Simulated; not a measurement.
# ScCl: the cost of one run

Program: an electronic-structure code. Level of theory: DFT PBE, scalar-relativistic, plane waves, PAW. These are calculated values, not measurements.

1 further run of the same task is left out (it didn't finish).

## Step 1: The starting structure

Symmetry: R-3m, No. 166, trigonal system. Conventional cell: a = 3.473 Å, b = 3.473 Å, c = 26.710 Å, α = 90.00°, β = 90.00°, γ = 120.00°. Around Sc (site symmetry 3m) lie 3 Cl at 2.59 Å. Around Cl (site symmetry 3m) lie 3 Sc at 2.59 Å.

Structure file:

```cif
data_structure
_symmetry_space_group_name_H-M 'R-3m:H'
_symmetry_Int_Tables_number 166
_cell_length_a 3.4730
_cell_length_b 3.4730
_cell_length_c 26.7100
_cell_angle_alpha 90.000
_cell_angle_beta 90.000
_cell_angle_gamma 120.000
_cell_volume 279.01
loop_
_atom_site_label
_atom_site_type_symbol
_atom_site_symmetry_multiplicity
_atom_site_Wyckoff_symbol
_atom_site_fract_x
_atom_site_fract_y
_atom_site_fract_z
_atom_site_occupancy
Sc1 Sc 6 c 0.33333 0.66667 0.88037 1
Cl1 Cl 6 c 0.66667 0.33333 0.72473 1
```

This is candidate A: structure reported for this formula (R-3m, No. 166).

(A quick probe on a coarse mesh, which set the mesh and smearing, is not shown.)

## Step 3: The relaxation (candidate A)

input.yaml

```yaml
crystal:
  lattice:
    - [1.7365008168, 1.002569214, 8.90333]
    - [-1.7365008168, 1.002569214, 8.90333]
    - [0.0, -2.0051384281, 8.90333]
  atoms:
    - { symbol: Sc, position: [0.2137, 0.2137, 0.2137] }
    - { symbol: Sc, position: [0.7863, 0.7863, 0.7863] }
    - { symbol: Cl, position: [0.3914, 0.3914, 0.3914] }
    - { symbol: Cl, position: [0.6086, 0.6086, 0.6086] }
basis:
  ecutwfc: 420
kpoints:
  mp_grid: { grid: [18, 18, 18] }
hamiltonian:
  xc: pbe
scf:
  occupations: { method: gaussian, width: 0.1 }
output:
  forces: true
  stress: true
  eigenvalues: true
relax:
  adjacent_minimum: "off"
  f_tol: 0.01
  max_steps: 80
  cell: { stress_tol: 0.05 }
```

Run with:

```
dft run input.yaml --threads 1 --pin off --max-ram 2560MiB --backend cpu --events-out ev --progress --plain --runs-dir out
```

What time and memory should one allow on 1 thread of Arm Neoverse V1, shared host?

About 11 min, with a peak of 1.2 GiB.
